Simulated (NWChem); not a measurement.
Molecule: C₈H₆; SMILES C#Cc1ccccc1

Computed with NWChem. Pople sets run with spherical d functions. All runs use the structure optimised with PBE0/def2-SVP. Computed dipoles belong to the equilibrium geometry; the measured one is vibrationally averaged.

Measured dipole moment: 0.66 D (NIST CCCBDB, as tabulated in the package chemicals).

```csv
level,dipole moment (D),computed − measured,relative time (rough)
B3LYP/STO-3G,[?],[?],1
B3LYP/3-21G,0.60,-0.06,2
B3LYP/6-31G*,0.62,-0.04,4
B3LYP/def2-SVP,[?],[?],5
```

Problem. Some entries are withheld; supply them.

Solution. 
- B3LYP/STO-3G, dipole moment (D): 0.44
- B3LYP/STO-3G, computed − measured: -0.22
- B3LYP/def2-SVP, dipole moment (D): 0.65
- B3LYP/def2-SVP, computed − measured: -0.01
